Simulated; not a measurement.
# Al12Zn12N12O12 interface cell: levels of theory

The task, for Al12Zn12N12O12 interface cell: compare levels of theory; the runs are relaxing cell and atoms and single point.

Computed with an electronic-structure code (DFT PBEsol, scalar-relativistic, plane waves, PAW, and further levels as typed in the inputs, unless a step's input says otherwise).

### Step 1. The structure to begin with

It takes space group Pmc2_1 (No. 26, orthorhombic). The conventional cell has a = 3.250 Å, b = 33.775 Å, c = 5.210 Å, α = 90.00°, β = 90.00°, γ = 90.00°. Around Al (site symmetry m) lie 3 N at 1.98 Å and 1 O at 1.98 Å. N (site symmetry m) is surrounded by 3 Al at 1.98 Å and 1 Zn at 1.98 Å. Al (site symmetry m) has 4 N at 1.98 Å as nearest neighbours. Around N (site symmetry m) lie 4 Al at 1.98 Å. Only part of the 24 independent sites is listed.

As a file:

```xyz
48
Lattice="3.2500 0.0000 0.0000 0.0000 5.2100 0.0000 0.0000 0.0000 33.7750" Properties=species:S:1:pos:R:3 pbc="T T T"
Al    0.0000    0.0000    0.0000
N     0.0000    1.9798    0.0000
Al    1.6250    2.6050    0.9382
N     1.6250    4.5848    0.9382
Al    1.6250    0.0000    2.8146
N     1.6250    1.9798    2.8146
Al    0.0000    2.6050    3.7528
N     0.0000    4.5848    3.7528
Al    0.0000    0.0000    5.6292
N     0.0000    1.9798    5.6292
Al    1.6250    2.6050    6.5674
N     1.6250    4.5848    6.5674
Al    1.6250    0.0000    8.4437
N     1.6250    1.9798    8.4437
Al    0.0000    2.6050    9.3819
N     0.0000    4.5848    9.3819
Al    0.0000    0.0000   11.2583
N     0.0000    1.9798   11.2583
Al    1.6250    2.6050   12.1965
N     1.6250    4.5848   12.1965
Al    1.6250    0.0000   14.0729
N     1.6250    1.9798   14.0729
Al    0.0000    2.6050   15.0111
N     0.0000    4.5848   15.0111
Zn    0.0000    0.0000   16.8875
O     0.0000    1.9798   16.8875
Zn    1.6250    2.6050   17.8257
O     1.6250    4.5848   17.8257
Zn    1.6250    0.0000   19.7021
O     1.6250    1.9798   19.7021
Zn    0.0000    2.6050   20.6403
O     0.0000    4.5848   20.6403
Zn    0.0000    0.0000   22.5167
O     0.0000    1.9798   22.5167
Zn    1.6250    2.6050   23.4549
O     1.6250    4.5848   23.4549
Zn    1.6250    0.0000   25.3312
O     1.6250    1.9798   25.3312
Zn    0.0000    2.6050   26.2694
O     0.0000    4.5848   26.2694
Zn    0.0000    0.0000   28.1458
O     0.0000    1.9798   28.1458
Zn    1.6250    2.6050   29.0840
O     1.6250    4.5848   29.0840
Zn    1.6250    0.0000   30.9604
O     1.6250    1.9798   30.9604
Zn    0.0000    2.6050   31.8986
O     0.0000    4.5848   31.8986
```

### Step 2. Relaxing cell and atoms: Al12Zn12N12O12 interface cell, no spin

File input.yaml:

```yaml
crystal:
  lattice:
    - [3.25, 0.0, 0.0]
    - [0.0, 5.21, 0.0]
    - [0.0, 0.0, 33.7749907476]
  atoms:
    - { symbol: Al, position: [0.0, 0.0, 0.0] }
    - { symbol: "N", position: [0.0, 0.38, 0.0] }
    - { symbol: Al, position: [0.5, 0.5, 0.0277777778] }
    - { symbol: "N", position: [0.5, 0.88, 0.0277777778] }
    - { symbol: Al, position: [0.5, 0.0, 0.0833333333] }
    - { symbol: "N", position: [0.5, 0.38, 0.0833333333] }
    - { symbol: Al, position: [0.0, 0.5, 0.1111111111] }
    - { symbol: "N", position: [0.0, 0.88, 0.1111111111] }
    - { symbol: Al, position: [0.0, 0.0, 0.1666666667] }
    - { symbol: "N", position: [0.0, 0.38, 0.1666666667] }
    - { symbol: Al, position: [0.5, 0.5, 0.1944444444] }
    - { symbol: "N", position: [0.5, 0.88, 0.1944444444] }
    - { symbol: Al, position: [0.5, 0.0, 0.25] }
    - { symbol: "N", position: [0.5, 0.38, 0.25] }
    - { symbol: Al, position: [0.0, 0.5, 0.2777777778] }
    - { symbol: "N", position: [0.0, 0.88, 0.2777777778] }
    - { symbol: Al, position: [0.0, 0.0, 0.3333333333] }
    - { symbol: "N", position: [0.0, 0.38, 0.3333333333] }
    - { symbol: Al, position: [0.5, 0.5, 0.3611111111] }
    - { symbol: "N", position: [0.5, 0.88, 0.3611111111] }
    - { symbol: Al, position: [0.5, 0.0, 0.4166666667] }
    - { symbol: "N", position: [0.5, 0.38, 0.4166666667] }
    - { symbol: Al, position: [0.0, 0.5, 0.4444444444] }
    - { symbol: "N", position: [0.0, 0.88, 0.4444444444] }
    - { symbol: Zn, position: [0.0, 0.0, 0.5] }
    - { symbol: O, position: [0.0, 0.38, 0.5] }
    - { symbol: Zn, position: [0.5, 0.5, 0.5277777778] }
    - { symbol: O, position: [0.5, 0.88, 0.5277777778] }
    - { symbol: Zn, position: [0.5, 0.0, 0.5833333333] }
    - { symbol: O, position: [0.5, 0.38, 0.5833333333] }
    - { symbol: Zn, position: [0.0, 0.5, 0.6111111111] }
    - { symbol: O, position: [0.0, 0.88, 0.6111111111] }
    - { symbol: Zn, position: [0.0, 0.0, 0.6666666667] }
    - { symbol: O, position: [0.0, 0.38, 0.6666666667] }
    - { symbol: Zn, position: [0.5, 0.5, 0.6944444444] }
    - { symbol: O, position: [0.5, 0.88, 0.6944444444] }
    - { symbol: Zn, position: [0.5, 0.0, 0.75] }
    - { symbol: O, position: [0.5, 0.38, 0.75] }
    - { symbol: Zn, position: [0.0, 0.5, 0.7777777778] }
    - { symbol: O, position: [0.0, 0.88, 0.7777777778] }
    - { symbol: Zn, position: [0.0, 0.0, 0.8333333333] }
    - { symbol: O, position: [0.0, 0.38, 0.8333333333] }
    - { symbol: Zn, position: [0.5, 0.5, 0.8611111111] }
    - { symbol: O, position: [0.5, 0.88, 0.8611111111] }
    - { symbol: Zn, position: [0.5, 0.0, 0.9166666667] }
    - { symbol: O, position: [0.5, 0.38, 0.9166666667] }
    - { symbol: Zn, position: [0.0, 0.5, 0.9444444444] }
    - { symbol: O, position: [0.0, 0.88, 0.9444444444] }
scf:
  occupations: { method: gaussian, width: 0.02 }
output:
  forces: true
  stress: true
  write_density: true
  write_potential: true
  elf: true
  volumetric_format: npy
kpoints:
  mp_grid: { grid: [6, 4, 1] }
hamiltonian:
  xc: pbesol
relax:
  f_tol: 0.015
  max_steps: 120
  cell: { fix: [a, b, angles] }
```

Launch:

```bash
$ dft run input.yaml --threads 4 --pin off --max-ram 11776MiB --backend cpu --events-out ev --progress --plain --runs-dir out
```

The log of the run:

```text
Warning: RAYON_NUM_THREADS=4 ignored (pool sized by the plan → 4); use --threads N
Engine: dft, aarch64-unknown-linux-gnu
Pseudopotentials: kind: paw
Pseudopotential: Al, paw, valence charge 3, recommended cutoff 420 eV (normal), Al.paw
Pseudopotential: N, paw, valence charge 5, recommended cutoff 420 eV (normal), N.paw
Pseudopotential: Zn, paw, valence charge 12, recommended cutoff 420 eV (normal), Zn.paw
Pseudopotential: O, paw, valence charge 6, recommended cutoff 420 eV (normal), O.paw
Functional definition: PBEsol
  exchange = pbesol_x
  correlation = pbesol_c
Crystal: 48 atoms, lattice volume = 571.895 Å³
Basis set: ecut = 420 eV, 11251 PW (Γ), exchange–correlation on 48×72×480 points (8 copies of the dense FFT grid, shifted against one another)
Bands: 204, of which v1, the nominal top of the filled ones, is band 156 counted from 1 (155 counted from 0)
Symmetry: 4 space group operations
Space group: Pmc21 (ITA 26), of the structure as read, at distance tolerance 8.3e-5 Å
k-points: 12 of 24 (time reversal used)
Non-local potential: Al, projectors of the file, l = 0: 2, l = 1: 2, l = 2: 1
Non-local potential: N, projectors of the file, l = 0: 2, l = 1: 2, l = 2: 1
Non-local potential: Zn, projectors of the file, l = 0: 2, l = 1: 2, l = 2: 3, l = 3: 1
Non-local potential: O, projectors of the file, l = 0: 2, l = 1: 2, l = 2: 1
PAW form: soft (Blöchl's): semilocal exchange-correlation on the pseudo side does not see the compensation charge
PAW frozen core: Al, regenerated for the run's functional, and the local potential with it (the file was generated under x = pbe(κ = 0.804, μ = 0.2195149727645171), c = pbe(β = 0.06672455060314922))
PAW frozen core: N, regenerated for the run's functional, and the local potential with it (the file was generated under x = pbe(κ = 0.804, μ = 0.2195149727645171), c = pbe(β = 0.06672455060314922))
PAW frozen core: Zn, regenerated for the run's functional, and the local potential with it (the file was generated under x = pbe(κ = 0.804, μ = 0.2195149727645171), c = pbe(β = 0.06672455060314922))
PAW frozen core: O, regenerated for the run's functional, and the local potential with it (the file was generated under x = pbe(κ = 0.804, μ = 0.2195149727645171), c = pbe(β = 0.06672455060314922))
PAW one-centre angular grid: Al, 110 points (default); XC on 64 Gauss nodes
PAW one-centre angular grid: N, 110 points (default); XC on 64 Gauss nodes
PAW one-centre angular grid: Zn, 590 points (default); XC on 64 Gauss nodes
PAW one-centre angular grid: O, 110 points (default); XC on 64 Gauss nodes
Initial density: superposition of atomic densities (neutral atoms: chi_scale 0, normalization atom), corrected by the library's trained network
Initial wavefunctions: pseudopotential atomic-orbital guess
Functional: x = pbesol(κ = 0.804, μ = 0.12345679012345678), c = pbesol(β = 0.046)
SCF iter   1: F=—  HF=-56974.717427 eV  |F-HF|=—  |Δ(HF+E_count)|=         —  Δρ=1.32e-2  dr2=9.01e-1  ethr=1.77e-3  ⟨swp⟩=6.2  Hψ=10609  notcnv=0  defer=147
preconditioner: auto → Resta (q_TF=auto, 2.466 Å⁻¹)  ε∞=6.0  [insulator: Δε(μ)=0.982 eV  Ē_g=12.264 eV  σ=0.020 eV  W_gap=1.00  n_scr=160 (ndim 8)  ℏωp=27.4 eV  f_vac=0.003  D(μ)=0.00/eV (n_scr^D=0)  ε∞_Penn≈6.0]
SCF iter   2: F=—  HF=-56974.501837 eV  |F-HF|=—  |Δ(HF+E_count)|=   2.16e-1  Δρ=4.00e-3  dr2=1.31e-1  ethr=2.89e-4  ⟨swp⟩=2.9  Hψ=4644  notcnv=0  defer=499
SCF iter   3: F=—  HF=-56974.476171 eV  |F-HF|=—  |Δ(HF+E_count)|=   2.57e-2  Δρ=1.25e-3  dr2=2.63e-2  ethr=4.19e-5  ⟨swp⟩=2.1  Hψ=3736  notcnv=0  defer=505
SCF iter   4: F=—  HF=-56974.473926 eV  |F-HF|=—  |Δ(HF+E_count)|=   2.24e-3  Δρ=6.21e-4  dr2=1.67e-2  ethr=8.43e-6  ⟨swp⟩=2.2  Hψ=2879  notcnv=0  defer=505
SCF iter   5: F=—  HF=-56974.472416 eV  |F-HF|=—  |Δ(HF+E_count)|=   1.51e-3  Δρ=2.09e-4  dr2=8.91e-3  ethr=5.34e-6  ⟨swp⟩=1.6  Hψ=1958  notcnv=0  defer=505
SCF iter   6: F=—  HF=-56974.471245 eV  |F-HF|=—  |Δ(HF+E_count)|=   1.17e-3  Δρ=2.55e-4  dr2=3.44e-3  ethr=2.85e-6  ⟨swp⟩=2.0  Hψ=2222  notcnv=0  defer=505
[... 86 lines left out ...]
  max |Σ_I F_I| component: 6.14e-5 eV/Å
--- Stress (GPa, compression-positive) ---
       -7.878726      -0.000000       0.000000
       -0.000000      -8.150049       0.000000
        0.000000       0.000000      -0.012706
  P = ⅓ Tr σ = -5.3472 GPa (-53.472 kbar)
--- Band table (eV; the first three rows and the last of 12) ---
[... 4 lines left out ...]
--- Relaxed structure (8 steps of the walk, 8 accepted, 2 SCFs on fresh bases) ---
  F+E_penalty+E_count = -56976.28296112 eV   max|allowed force component| = 3.498e-3 eV/Å   (the final SCF, on the basis selected at the relaxed cell)
  cell:  # Å, volume = 549.3297 Å³
    - [3.25, 0.0, 0.0]
    - [0.0, 5.21, 0.0]
    - [0.0, 0.0, 32.44232800861013]
  atoms:
    - { symbol: Al, position: [7.793226137143863e-36, -0.005369594350534895, 0.007536733076156778] }
    - { symbol: N, position: [7.793226137143863e-36, 0.36058906787403705, 0.009845411311126474] }
    - { symbol: Al, position: [0.5, 0.4873241987574561, 0.033459742543272095] }
    - { symbol: N, position: [0.5, 0.8633425343620028, 0.03163845252625106] }
    - { symbol: Al, position: [0.5, -0.012096425472130102, 0.0874961270140293] }
    - { symbol: N, position: [0.5, 0.3637645063747485, 0.08896906980602613] }
    - { symbol: Al, position: [7.793226137143863e-36, 0.48675466178488735, 0.11422468582061579] }
    - { symbol: N, position: [-5.146615676707879e-35, 0.8637295252535331, 0.11295117864413853] }
    - { symbol: Al, position: [7.793226137143863e-36, -0.01263344942416609, 0.168424314115607] }
    - { symbol: N, position: [7.793226137143863e-36, 0.36372402402019777, 0.16958636472104507] }
    - { symbol: Al, position: [0.5, 0.48714404335772044, 0.1950871600048587] }
    - { symbol: N, position: [0.5, 0.863720461924772, 0.19398452661243873] }
    - { symbol: Al, position: [0.5, -0.012855956642279608, 0.24935728442847468] }
    - { symbol: N, position: [0.5, 0.36372046192477203, 0.2504599178208947] }
    - { symbol: Al, position: [1.5200649000171693e-35, 0.4873665505758339, 0.2760201303177264] }
    - { symbol: N, position: [7.793226137143863e-36, 0.8637240240201977, 0.27485807971228826] }
    - { symbol: Al, position: [7.793226137143863e-36, -0.013245338215112668, 0.33021975861271746] }
    - { symbol: N, position: [-1.1072553967130142e-34, 0.363729525253533, 0.33149326578919486] }
    - { symbol: Al, position: [0.5, 0.4879035745278701, 0.35694831741930405] }
    - { symbol: N, position: [0.5, 0.8637645063747487, 0.35547537462730716] }
    - { symbol: Al, position: [0.5, -0.012675801242543945, 0.41098470189006125] }
    - { symbol: N, position: [0.5, 0.3633425343620026, 0.4128059919070822] }
    - { symbol: Al, position: [7.793226137143863e-36, 0.4946304056494652, 0.43690771135717654] }
    - { symbol: N, position: [7.793226137143863e-36, 0.8605890678740373, 0.4345990331222069] }
    - { symbol: Zn, position: [7.793226137143863e-36, -0.002826559873315889, 0.4910292844394691] }
    - { symbol: O, position: [-2.183646531496746e-35, 0.3929273378985741, 0.49096697644578996] }
    - { symbol: Zn, position: [0.5, 0.5148328433032094, 0.5210347783730183] }
    - { symbol: O, position: [0.5, 0.8945347383013591, 0.5223586717369426] }
    - { symbol: Zn, position: [0.5, 0.015526561222404697, 0.5793363939332847] }
    - { symbol: O, position: [0.5, 0.39604895968810827, 0.578314996146399] }
    - { symbol: Zn, position: [6.705260904136651e-35, 0.5168813784387049, 0.607115986705404] }
    - { symbol: O, position: [6.705260904136651e-35, 0.8960421308838732, 0.6078927116833888] }
    - { symbol: Zn, position: [-5.146615676707879e-35, 0.016621143764843506, 0.6653270416682774] }
    - { symbol: O, position: [7.446003190439433e-35, 0.3963882438771048, 0.6646674427680769] }
    - { symbol: Zn, position: [0.5, 0.5167423843821546, 0.6931713968893723] }
    - { symbol: O, position: [0.5, 0.8962872836504568, 0.6937288110313825] }
    - { symbol: Zn, position: [0.5, 0.016742384382154526, 0.751273047543961] }
    - { symbol: O, position: [0.5, 0.39628728365045646, 0.7507156334019509] }
    - { symbol: Zn, position: [-1.1072553967130142e-34, 0.5166211437648435, 0.779117402765056] }
    - { symbol: O, position: [6.705260904136651e-35, 0.8963882438771049, 0.7797770016652565] }
    - { symbol: Zn, position: [6.705260904136651e-35, 0.01688137843870489, 0.8373284577279293] }
    - { symbol: O, position: [7.793226137143863e-36, 0.39604213088387324, 0.8365517327499444] }
    - { symbol: Zn, position: [0.5, 0.5155265612224046, 0.8651080505000486] }
    - { symbol: O, position: [0.5, 0.8960489596881087, 0.8661294482869342] }
    - { symbol: Zn, position: [0.5, 0.014832843303209341, 0.9234096660603152] }
    - { symbol: O, position: [0.5, 0.394534738301359, 0.9220857726963907] }
    - { symbol: Zn, position: [7.793226137143863e-36, 0.4971734401266842, 0.9534151599938643] }
    - { symbol: O, position: [7.793226137143863e-36, 0.8929273378985743, 0.9534774679875434] }
```

Run time: 12 min. Hardware: 4 threads of Arm Neoverse V1, shared host; peak memory 2.8 GiB.

Relaxation path:

```csv
step,E - E(step 1) (eV/cell),largest force component (eV/Å),pressure (GPa),volume (Å³)
1,0.0000,1.4532,-11.04,571.90
2,-1.5559,0.9372,-7.06,555.76
3,-1.8605,0.1732,-4.87,548.10
4,-1.8710,0.0686,-5.39,550.09
5,-1.8732,0.0282,-5.33,549.96
6,-1.8735,0.0187,-5.34,549.97
7,-1.8735,0.0007,-5.34,549.98
8,-1.8129,0.0011,-5.52,549.98
9,-1.8161,0.0035,-5.34,549.33
10,-1.8135,0.0035,-5.35,549.33
```

Step 1 is the start. Steps 8, 10 each repeat the geometry before them on a plane-wave basis chosen anew, so the energy can jump there without any move.

|  | before | after | change |
| --- | --- | --- | --- |
| a (Å) | 3.250 | 3.250 | 0.0 % |
| b (Å) | 5.210 | 5.210 | 0.0 % |
| c (Å) | 33.775 | 32.442 | -3.9 % |
| volume (Å³/atom) | 11.91 | 11.44 | -3.9 % |
| shortest distance (Å) | 1.978 | 1.832 | -7.4 % |
| space group (0.01 Å) | Pmc2_1 | Pmc2_1 | same |

Forces and stress were held to the start's 4 operations: a distortion of lower symmetry was not tested.

Density in a lattice plane of the grid's cell (edges 5.21 and 32.44 Å, at 0.000 of the third edge), which holds Al and N and Zn and O.

Ten even steps from '0' (0.03 e/Å³) to '9' (35.56 e/Å³):
```
000901
000000
200000
000000
000000
000000
100000
000601
000000
501000
000000
000000
000000
000000
000000
000000
000000
000000
000000
000000
```
Columns run along the first of these edges and rows up along the second, over one cell in 6 and 20 even steps from the bottom left corner. Atoms in the plane (fractional): Al at (0.99, 0.01), N at (0.36, 0.01), Al at (0.49, 0.11), N at (0.86, 0.11), Al at (0.99, 0.17), N at (0.36, 0.17), Al at (0.49, 0.28), N at (0.86, 0.27), Al at (0.99, 0.33), N at (0.36, 0.33), Al at (0.49, 0.44), N at (0.86, 0.43), Zn at (1.00, 0.49), O at (0.39, 0.49), Zn at (0.52, 0.61), O at (0.90, 0.61), Zn at (0.02, 0.67), O at (0.40, 0.66), Zn at (0.52, 0.78), O at (0.90, 0.78), Zn at (0.02, 0.84), O at (0.40, 0.84), Zn at (0.50, 0.95), O at (0.89, 0.95).

ELF in the same plane.

Ten even steps from '0' (0.00) to '9' (0.84):
```
902017
000000
019901
602119
400115
113200
019901
902018
000000
019902
702088
401125
079801
929649
701158
137601
269917
901097
112200
095800
```
Columns run along the first of these edges and rows up along the second, over one cell in 6 and 20 even steps from the bottom left corner. Atoms in the plane (fractional): Al at (0.99, 0.01), N at (0.36, 0.01), Al at (0.49, 0.11), N at (0.86, 0.11), Al at (0.99, 0.17), N at (0.36, 0.17), Al at (0.49, 0.28), N at (0.86, 0.27), Al at (0.99, 0.33), N at (0.36, 0.33), Al at (0.49, 0.44), N at (0.86, 0.43), Zn at (1.00, 0.49), O at (0.39, 0.49), Zn at (0.52, 0.61), O at (0.90, 0.61), Zn at (0.02, 0.67), O at (0.40, 0.66), Zn at (0.52, 0.78), O at (0.90, 0.78), Zn at (0.02, 0.84), O at (0.40, 0.84), Zn at (0.50, 0.95), O at (0.89, 0.95).

Both are smooth fields of the valence electrons: close to the nuclei they are not physical.

Outside the cores ELF peaks at 0.89 on the N–Al line, 0.8 Å from N; 0.87 on the O–Al line, 0.7 Å from O; 0.84 in the shell around O, 0.6 Å from O.

[end of part 1 of 2]
